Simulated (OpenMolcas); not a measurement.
# Hf²⁺ among point charges: CASSCF and CASPT2 levels and susceptibility

How does a field of 6 point charges split the states of Hf²⁺, and what χT follows?

Program: OpenMolcas 26.06. Level of theory: state-averaged CASSCF and CASPT2, spin-orbit coupling by RASSI with atomic mean-field integrals. These are calculated values, not measurements, unless marked.

### 1 The atom as given

| Quantity | Value |
| --- | --- |
| Species | Hf²⁺ (hafnium, Z = 72, 70 electrons) |
| Basis | ANO-RCC-VDZP [7s6p4d2f1g], 68 functions |
| Scalar Hamiltonian | DKH2, point nucleus |
| Inactive shells | 1s 2s 2p 3s 3p 3d 4s 4p 4d 4f 5s 5p |
| Active space | 2 electrons in 5 orbitals (5d) |
| Some configurations of this space | 5d² |
| Orbitals | optimised for each spin and parity, averaged over all roots |

The outer shells:

5d2
```
5d [↑ ][↑ ][  ][  ][  ]
```

The ion sits among 6 point charges of -1.7 e arranged as an octahedron (Oh), 2.01 Å from the ion.

The work runs as a chain of OpenMolcas steps in one folder; each step below is one input file. Labels, J, g values, rates, χT and fits are worked out afterwards by a script from the matrices that RASSI stores. The input lists half of the charges; inversion (Group=XYZ) makes the rest.

### 2 GATEWAY and SEWARD: basis and integrals

Input file a.inp:

```
&GATEWAY
Coord
1

Hf 0.0 0.0 0.0
Basis=ANO-RCC-VDZP
Group=XYZ
NoMove
AngMom=0.0 0.0 0.0
AMFI
XField
3 Angstrom 0
2.010000 0.000000 0.000000 -1.700000
0.000000 2.010000 0.000000 -1.700000
0.000000 0.000000 2.010000 -1.700000
&SEWARD
```

On the command line:

```sh
$ OMP_NUM_THREADS=1 MOLCAS_MEM=1689 MOLCAS_PROJECT=a pymolcas a.inp > a.log
```

The log of the run:

```text
Basis set label: HF.ANO-RCC...7S6P4D2F1G.

      Electronic valence basis set:
      ------------------
      Associated Effective Charge  72.000000 au
      Associated Actual Charge     72.000000 au
      Nuclear Model: Point charge

      Shell  nPrim  nBasis  Cartesian Spherical Contaminant
         s      24       7        X
         p      21       6        X
         d      15       4                 X
         f      11       2                 X
         g       4       1                 X
                  Relativistic Douglas-Kroll-Hess integrals:
                    - DKH order of Hamiltonian: 2
                    - DKH order of Properties : 0
                  Atomic mean-field integrals
```

### 3 Reference wave functions, triplets of even parity, 10 roots

Input file a.inp:

```
&RASSCF
FileOrb=start.orb
Symmetry=1
Spin=3
nActEl=2 0 0
Inactive=15 19
Ras2=5 0
CIRoot=10 10 1
SDav=10
CIMx=300
Iter=120 100
PrWF=0.3
OrbListing=Nothing
MaxOrb=0
>>> COPY $Project.JobIph JOB001
```

start.orb holds the contracted functions of the basis, ordered by shell, or the orbitals of the step before.

The log of the run, cut to the lines that bear on the results:

```text
[...]
      Number of active orbitals                  5
[...]
      Spin quantum number                      1.0
[...]
      Active orbitals                            5   0
[...]
      Number of CSFs                            10
      Number of root(s) required                10
[...]
      Convergence after 11 iterations
[...]
      Natural orbitals and occupation numbers for root  1
      sym 1:   0.994498   0.005502  -0.000000   0.994498   0.005502
      Natural orbitals and occupation numbers for root  2
      sym 1:   0.994731   0.005269   0.005269   0.994731  -0.000000
      Natural orbitals and occupation numbers for root  3
      sym 1:   0.994738   0.994738   0.005262   0.005262  -0.000000
::    RASSCF root number  1 Total energy: -15068.89950146
::    RASSCF root number  2 Total energy: -15068.89950146
::    RASSCF root number  3 Total energy: -15068.89950146
[...]
::    RASSCF root number  7 Total energy: -15068.71793829
::    RASSCF root number  8 Total energy: -15068.71793829
::    RASSCF root number  9 Total energy: -15068.71793829
::    RASSCF root number 10 Total energy: -15068.57997968
```

### 4 CASSCF: singlets of even parity, 15 roots

Input file a.inp:

```
&RASSCF
FileOrb=start.orb
Symmetry=1
Spin=1
nActEl=2 0 0
Inactive=15 19
Ras2=5 0
CIRoot=15 15 1
SDav=15
CIMx=300
Iter=120 100
PrWF=0.3
OrbListing=Nothing
MaxOrb=0
LevShft=4.0
>>> COPY $Project.JobIph JOB002
```

The log of the run, cut to the lines that bear on the results:

```text
[...]
      Number of active orbitals                  5
[...]
      Spin quantum number                      0.0
[...]
      Active orbitals                            5   0
[...]
      Number of CSFs                            15
      Number of root(s) required                15
[...]
      Convergence after 11 iterations
[...]
      Natural orbitals and occupation numbers for root  1
      sym 1:   0.997614   0.997615   0.002386  -0.000000   0.002386
      Natural orbitals and occupation numbers for root  2
      sym 1:   0.002386   0.997616  -0.000000   0.002385   0.997613
      Natural orbitals and occupation numbers for root  3
      sym 1:   0.997616   0.002386  -0.000000   0.002385   0.997613
::    RASSCF root number  1 Total energy: -15068.86855911
::    RASSCF root number  2 Total energy: -15068.86855909
::    RASSCF root number  3 Total energy: -15068.86855909
[...]
::    RASSCF root number 12 Total energy: -15068.70101556
::    RASSCF root number 13 Total energy: -15068.53910918
::    RASSCF root number 14 Total energy: -15068.53910797
::    RASSCF root number 15 Total energy: -15068.49497044
```

### 5 State interaction with spin-orbit coupling

Input file a.inp:

```
&RASSI
NrOfJobIphs=2 10 15
1 2 3 4 5 6 7 8 9 10
1 2 3 4 5 6 7 8 9 10 11 12 13 14 15
IphNames
JOB001
JOB002
EJob
SpinOrbit
DIPRint=1.0
SOCoupling=1000.0
Subsets=2
Property=9
'ANGMOM' 1 'ANGMOM' 2 'ANGMOM' 3 'MLTPL  1' 1 'MLTPL  1' 2 'MLTPL  1' 3
'AMFI' 1 'AMFI' 2 'AMFI' 3
SOProperty=3
'ANGMOM' 1 'ANGMOM' 2 'ANGMOM' 3
```

The log of the run, cut to the lines that bear on the results:

```text
SPIN-FREE ENERGIES:
  (Shifted by EMIN (a.u.) =     -15068.8995014637)
 SF State       Relative EMIN(au)   Rel lowest level(eV)    D:o, cm**(-1)      L_eff
     1             0.0000000000        0.0000000000              0.0000         2.7
     2             0.0000000000        0.0000000000              0.0000         2.7
     3             0.0000000000        0.0000000000              0.0000         2.7
    11             0.0309423571        0.8419844315           6791.0624         3.1
    12             0.0309423715        0.8419848229           6791.0656         3.1
    13             0.0309423732        0.8419848683           6791.0659         3.1
    14             0.0310702841        0.8454655027           6819.1392         3.2
    15             0.0310703021        0.8454659913           6819.1431         3.2
    16             0.0732348371        1.9928214389          16073.1889         2.6
     4             0.1525722163        4.1517015072          33485.7309         2.9
[...]
Eigenvalues of complex Hamiltonian:
   -----------------------------------
  (Shifted by EMIN (a.u.) =     -15068.8995014637)
 SO State       Relative EMIN(au)   Rel lowest level(eV)    D:o, cm**(-1)     J-value
     1            -0.0030441816        0.0000000000              0.0000         1.9
     2            -0.0030441814        0.0000000062              0.0000         2.2
     3            -0.0028540057        0.0051749512             41.7388         2.0
     4            -0.0028540045        0.0051749839             41.7391         2.1
     5            -0.0028540043        0.0051749877             41.7391         2.1
     6             0.0019685664        0.1364038233           1100.1710         2.1
     7             0.0019685664        0.1364038234           1100.1710         2.8
     8             0.0019685664        0.1364038234           1100.1710         2.8
     9             0.0039865166        0.1913150452           1543.0599         2.8
    10             0.0306914220        0.9179925416           7404.1092         2.6
    11             0.0306914356        0.9179929102           7404.1122         2.5
[...]
```

These steps took 37 s in all on 1 thread, shared host.

Spin-free states, with their symmetry labels:

```tsv
state	degeneracy	E (cm-1)	free-ion L (%)
3T1	3	0	F (85)
1T2	3	6791	G (53)
1E	2	6819	G (56)
1A1	1	16073	S (50)
3T2	3	33486	F (100)
3T1	3	39849	P (85)
1T2	3	41583	D (53)
1T1	3	43563	G (100)
3A2	1	70127	F (100)
1E	2	79097	D (56)
1A1	1	88784	G (50)
```

With spin-orbit coupling:

| E (cm-1) | Degeneracy | Label | 2S+1 |
| --- | --- | --- | --- |
| 0.0 | 2 | E | 3 |
| 41.7 | 3 | T2 | 3 |
| 1100 | 3 | T1 | 3 |
| 1543 | 1 | A1 | 3 |
| 7404 | 3 | T2 | 1 |
| 7473 | 2 | E | 1 |
| 16715 | 1 | A1 | 1 |
| 33750 | 1 | A2 | 3 |
| 33969 | 3 | T2 | 3 |
| 34350 | 3 | T1 | 3 |
| 34375 | 2 | E | 3 |
| 39974 | 1 | A1 | 3 |
| 40234 | 3 | T1 | 3 |
| 40643 | 3 | T2 | 3 |
| 40883 | 2 | E | 3 |
| 42460 | 3 | T2 | 1 |
| 44289 | 3 | T1 | 1 |
| 70923 | 3 | T2 | 3 |
| 79860 | 2 | E | 1 |
| 89550 | 1 | A1 | 1 |

Powder χT (cm³ K/mol): 0.01 at 2 K, 0.02 at 5 K, 0.04 at 10 K, 0.07 at 20 K, 0.13 at 50 K, 0.18 at 100 K, 0.22 at 150 K, 0.26 at 200 K, 0.30 at 250 K, 0.34 at 300 K.

A ligand-field fit to the states below 45000 cm-1 gives 10Dq = 35026 cm-1, B = 504 cm-1 and C = 1873 cm-1 (C/B = 3.71), with a deviation of 109 cm-1.

### 6 CASPT2: IPEA 0.25, imaginary shift 0.1 (closed shells correlated: 4f 5s 5p)

Input file a.inp:

```
>>> COPY JOB001 $Project.JobIph
&CASPT2
Multistate=10 1 2 3 4 5 6 7 8 9 10
NoMult
Frozen=14 9
IPEA=0.25
Imaginary=0.1
MaxIter=60
WThr=0.0 0.3 0.05
PrWF=0.5
NoMix
>>> COPY JOB002 $Project.JobIph
&CASPT2
Multistate=15 1 2 3 4 5 6 7 8 9 10 11 12 13 14 15
NoMult
Frozen=14 9
IPEA=0.25
Imaginary=0.1
MaxIter=60
WThr=0.0 0.3 0.05
PrWF=0.5
NoMix
```

The log of the run:

```text
Orbital specifications:
      -----------------------

      Symmetry species                           1   2
                                                ag  au
      Frozen orbitals                           14   9
      Inactive orbitals                          1  10
      Active orbitals                            5   0
      Secondary orbitals                        16  13
      Deleted orbitals                           0   0
      Number of basis functions                 36  32
Type of calculation                        SS-CASPT2
      Fock operator                              state-specific
      IPEA shift                                 0.25
      Real shift                                 0.00
      Imaginary shift                            0.10
      The input orbitals will be transformed to quasi-canonical
Reference energy:      -15068.8995014637
      E2 (Non-variational):      -0.9201003191
      Shift correction:          -0.0002029740
      E2 (Variational):          -0.9203032931
      Total energy:          -15069.8198047568
      Residual norm:              0.0000001471
      Reference weight:           0.90055
      Contributions to the CASPT2 correlation energy
      Active & Virtual Only:         -0.0026143802
      One Inactive Excited:          -0.0503713933
      Two Inactive Excited:          -0.8671145456
Reference energy:      -15068.8995014636
      E2 (Non-variational):      -0.9199348326
      Shift correction:          -0.0002029391
      E2 (Variational):          -0.9201377716
      Total energy:          -15069.8196392352
      Residual norm:              0.0000001807
      Reference weight:           0.90062
      Contributions to the CASPT2 correlation energy
      Active & Virtual Only:         -0.0026195326
      One Inactive Excited:          -0.0501993331
      Two Inactive Excited:          -0.8671159669
::    CASPT2 Root  1     Total energy: -15069.81980476
::    CASPT2 Root  2     Total energy: -15069.81963924
::    CASPT2 Root  3     Total energy: -15069.81964478
::    CASPT2 Root  4     Total energy: -15069.66999990
::    CASPT2 Root  5     Total energy: -15069.66999979
::    CASPT2 Root  6     Total energy: -15069.66999975
::    CASPT2 Root  7     Total energy: -15069.64720118
::    CASPT2 Root  8     Total energy: -15069.64720423
::    CASPT2 Root  9     Total energy: -15069.64719709
::    CASPT2 Root 10     Total energy: -15069.50796067
Orbital specifications:
      -----------------------

      Symmetry species                           1   2
                                                ag  au
      Frozen orbitals                           14   9
      Inactive orbitals                          1  10
      Active orbitals                            5   0
      Secondary orbitals                        16  13
      Deleted orbitals                           0   0
      Number of basis functions                 36  32
Type of calculation                        SS-CASPT2
      Fock operator                              state-specific
      IPEA shift                                 0.25
      Real shift                                 0.00
      Imaginary shift                            0.10
      The input orbitals will be transformed to quasi-canonical
Reference energy:      -15068.8685591065
      E2 (Non-variational):      -0.9246821164
      Shift correction:          -0.0004837933
      E2 (Variational):          -0.9251659097
      Total energy:          -15069.7937250162
      Residual norm:              0.0000000861
      Reference weight:           0.89232
      Contributions to the CASPT2 correlation energy
      Active & Virtual Only:         -0.0077530149
      One Inactive Excited:          -0.0490186490
      Two Inactive Excited:          -0.8679104526
Reference energy:      -15068.8685590921
      E2 (Non-variational):      -0.9248772989
      Shift correction:          -0.0005216020
      E2 (Variational):          -0.9253989009
      Total energy:          -15069.7939579930
      Residual norm:              0.0000000934
      Reference weight:           0.89163
      Contributions to the CASPT2 correlation energy
      Active & Virtual Only:         -0.0079439536
      One Inactive Excited:          -0.0490229747
      Two Inactive Excited:          -0.8679103706
::    CASPT2 Root  1     Total energy: -15069.79372502
::    CASPT2 Root  2     Total energy: -15069.79395799
::    CASPT2 Root  3     Total energy: -15069.79396959
::    CASPT2 Root  4     Total energy: -15069.79202600
::    CASPT2 Root  5     Total energy: -15069.79199788
::    CASPT2 Root  6     Total energy: -15069.76452129
::    CASPT2 Root  7     Total energy: -15069.64349772
::    CASPT2 Root  8     Total energy: -15069.64270406
::    CASPT2 Root  9     Total energy: -15069.64270642
::    CASPT2 Root 10     Total energy: -15069.62667331
::    CASPT2 Root 11     Total energy: -15069.62676063
::    CASPT2 Root 12     Total energy: -15069.62671957
::    CASPT2 Root 13     Total energy: -15069.47441991
::    CASPT2 Root 14     Total energy: -15069.47442227
::    CASPT2 Root 15     Total energy: -15069.44477121
```

This run: 3.4 s of run time, 1 thread, shared host.

SS-CASPT2: lowest energy less the reference's lowest, -0.9202 hartree; reference weights 0.870 to 0.901.

States without spin-orbit coupling:

```tsv
state	degeneracy	E (cm-1)	free-ion L (%)
3T1	3	0	F (85)
1T2	3	5665	G (53)
1E	2	6076	G (56)
1A1	1	12110	S (50)
3T2	3	32855	F (100)
3T1	3	37858	P (85)
1T2	3	38787	D (53)
1T1	3	42354	G (100)
3A2	1	68418	F (100)
1E	2	75779	D (56)
1A1	1	82287	G (50)
```

With spin-orbit coupling:

| E (cm-1) | Degeneracy | Label | 2S+1 |
| --- | --- | --- | --- |
| 0 | 2 | E | 3 |
| 39 | 3 | T2 | 3 |
| 1110 | 3 | T1 | 3 |
| 1530 | 1 | A1 | 3 |
| 6300 | 3 | T2 | 1 |
| 6740 | 2 | E | 1 |
| 12800 | 1 | A1 | 1 |
| 33130 | 1 | A2 | 3 |
| 33340 | 3 | T2 | 3 |
| 33720 | 3 | T1 | 3 |
| 33740 | 2 | E | 3 |
| 37980 | 1 | A1 | 3 |
| 38260 | 3 | T1 | 3 |
| 38520 | 3 | T2 | 3 |
| 38920 | 2 | E | 3 |
| 39830 | 3 | T2 | 1 |
| 43090 | 3 | T1 | 1 |
| 69230 | 3 | T2 | 3 |
| 76560 | 2 | E | 1 |
| 83070 | 1 | A1 | 1 |

Powder χT (cm³ K/mol): 0.01 at 2 K, 0.02 at 5 K, 0.04 at 10 K, 0.07 at 20 K, 0.13 at 50 K, 0.18 at 100 K, 0.22 at 150 K, 0.26 at 200 K, 0.30 at 250 K, 0.34 at 300 K.

A ligand-field fit to the states below 45000 cm-1 gives 10Dq = 34161 cm-1, B = 428 cm-1 and C = 1475 cm-1 (C/B = 3.45), with a deviation of 654 cm-1.

### 7 The methods side by side

A. CASSCF
B. SS-CASPT2, IPEA 0.25, imaginary shift 0.1 (closed shells correlated: 4f 5s 5p)

```tsv
method	ground state	first state of that spin (cm-1)	first gap with spin-orbit (cm-1)	χT at 300 K
A	3T1	3T2 33490	41.7	0.34
B	3T1	3T2 32850	38.8	0.34
```

### 8 Results

```
                                            quantity                                                                           value
                                              method  SS-CASPT2, IPEA 0.25, imaginary shift 0.1 (closed shells correlated: 4f 5s 5p)
                              spin-free ground state                                                 3T1, 3-fold in its orbital part
first state of the same spin within the active space                                                               3T2 at 32900 cm⁻¹
                                        lowest level                                                  2-fold E, g = 0.00, 0.00, 0.00
                                          next level                                                                       38.8 cm⁻¹
                                         χT at 300 K                                                                  0.34 cm³ K/mol
                           effective moment at 300 K                                                                         1.64 μB
```

Cost by method:

```tsv
method	time of its own steps	time with the reference
A. CASSCF	37 s	37 s
B. SS-CASPT2, IPEA 0.25, imaginary shift 0.1, +4f 5s 5p	3.4 s	41 s
```

Times are of one thread on a shared host.

What this shows: The spin-free ground state (3T1) comes to 85 % from free-ion F terms and keeps the highest spin of the shell. χT at 300 K is 0.34, against 1.00 cm³ K/mol for the spin alone, so spin-orbit coupling lowers it. A ligand-field fit to the states below 45000 cm-1 gives 10Dq = 34161 cm-1, B = 428 cm-1 and C = 1475 cm-1 (C/B = 3.45), with a deviation of 654 cm-1. CASPT2 does not keep the components of a term degenerate, and the means are used. The field of point charges can differ much from that of real complexes. Point charges carry no covalency, so the field is a model and not that of real ligands.
